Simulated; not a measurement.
# W2N: the cost of one run

Program: an electronic-structure code. Level of theory: DFT PBE+D3(BJ), scalar-relativistic, plane waves, PAW. These are calculated values, not measurements.

18 further runs of the same task are left out: 18 set aside as unsound or not needed. Runs told in other sessions of the task aren't counted.

## (1) The starting structure

The structure is trigonal, space group P-3m1 (No. 164). The conventional cell has a = 2.598 Å, b = 2.598 Å, c = 30.000 Å, α = 90.00°, β = 90.00°, γ = 120.00°. W (site symmetry 3m) has 3 N at 2.09 Å in its first shell of neighbours. Around N (site symmetry -3m) lie 6 W at 2.09 Å.

As a file:

```cif
data_structure
_symmetry_space_group_name_H-M 'P-3m1'
_symmetry_Int_Tables_number 164
_cell_length_a 2.5980
_cell_length_b 2.5980
_cell_length_c 30.0000
_cell_angle_alpha 90.000
_cell_angle_beta 90.000
_cell_angle_gamma 120.000
_cell_volume 175.36
loop_
_atom_site_label
_atom_site_type_symbol
_atom_site_symmetry_multiplicity
_atom_site_Wyckoff_symbol
_atom_site_fract_x
_atom_site_fract_y
_atom_site_fract_z
_atom_site_occupancy
W1 W 2 d 0.33333 0.66667 0.54867 1
N1 N 1 b 0.00000 0.00000 0.50000 1
```

This is the geometry of the first run shown, built on a cell relaxed beforehand with the same method.

## (2) What is varied

Atoms count from 1 in the order of the input.

The lattice constant and the thickness of a sheet are varied, nothing relaxed.

The axes are (1) lattice constant a of the sheet (both vectors scaled alike): 7 values from 2.598 to 2.930 Å; (2) thickness: height of W1 above W2, all heights scaled alike: 7 values from 2.693 to 3.148 Å.

Nothing else is relaxed. Points are written as (first, second).

## (3) Point (2.598 Å, 2.920 Å)

Along c the cell is not periodic, so the sheet has no images above or below.

input.yaml reads:

```yaml
crystal:
  lattice:
    - [2.598, 0.0, 0.0]
    - [-1.299, 2.249933999, 0.0]
    - [0.0, 0.0, 30.0]
  atoms:
    - { symbol: W, position: [0.3333333333, 0.6666666667, 0.5486666667] }
    - { symbol: W, position: [0.6666666667, 0.3333333333, 0.4513333333] }
    - { symbol: "N", position: [0.0, 0.0, 0.5] }
  periodic: [true, true, false]
basis:
  ecutwfc: 420
kpoints:
  mp_grid: { grid: [18, 18, 1] }
hamiltonian:
  xc: pbe
  pseudopotentials: { kind: paw, paw: { folder: soft_1 } }
  dispersion: d3bj
scf:
  occupations: { method: gaussian, width: 0.1 }
output:
  forces: true
  stress: true
  eigenvalues: true
```

Launch:

```
$ dft run input.yaml --threads 1 --pin off --max-ram 3072MiB --backend cpu --events-out ev --progress --plain --runs-dir out
```

Q: Estimate wall time and peak memory on 1 thread of Arm Neoverse V2, shared host.

About 7.4 s, with a peak of 0.43 GiB.
